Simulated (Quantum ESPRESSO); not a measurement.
Crystal: SiTe6.

```
Si Te
1.0
     5.99508    0.00000    0.00000
     0.00000    5.99508    0.00000
     0.00000    0.00000    5.99508
Si Te
1 6
Direct
  0.00000 0.00000 0.00000
  0.19851 0.50000 0.50000
  0.50000 0.80149 0.50000
  0.50000 0.19851 0.50000
  0.80149 0.50000 0.50000
  0.50000 0.50000 0.19851
  0.50000 0.50000 0.80149
```

The cell was built by a generator and needn't be a form met in nature.

Base run:

* Program: Quantum ESPRESSO 7.5
* Functional: PBE
* Potentials or basis: SSSP 1.3 efficiency PBE
* Cutoff: 748 eV
* Density cutoff: 5987 eV
* k mesh: 5 × 5 × 5
* Occupations: fermi-dirac, width 0.05 eV
* Spin: no spin polarisation

Its results: band gap on the k mesh none (metal or under the smearing width); pressure 54.7 GPa; largest force 7.610 eV/Å.

Question: The run is repeated on the same cell with these changes: functional from PBE to LDA; occupations from fermi-dirac, width 0.05 eV to cold, width 0.2 eV. What comes out?

Answer: Band gap on the k mesh none (metal or under the smearing width); pressure 51.5 GPa; largest force 7.388 eV/Å.

Caveats: the pressure on the cell as given is tens of GPa; forces of over 1 eV/Å show positions far from the minimum, so gaps and moduli don't describe the material at rest (some runs); the potentials were made for another functional, which shifts forces and pressure (some runs); some levels on the path didn't converge (some runs).

Not every run made on this cell is shown here.

Wall-clock times with 7 atoms in the input: PBE single point, 56 s; LDA band structure, 2.7 min. They ran on one thread of AMD EPYC 9R45 (Zen 5). The times give a sense of scale, and aren't a controlled comparison. The hosts were shared with other jobs.
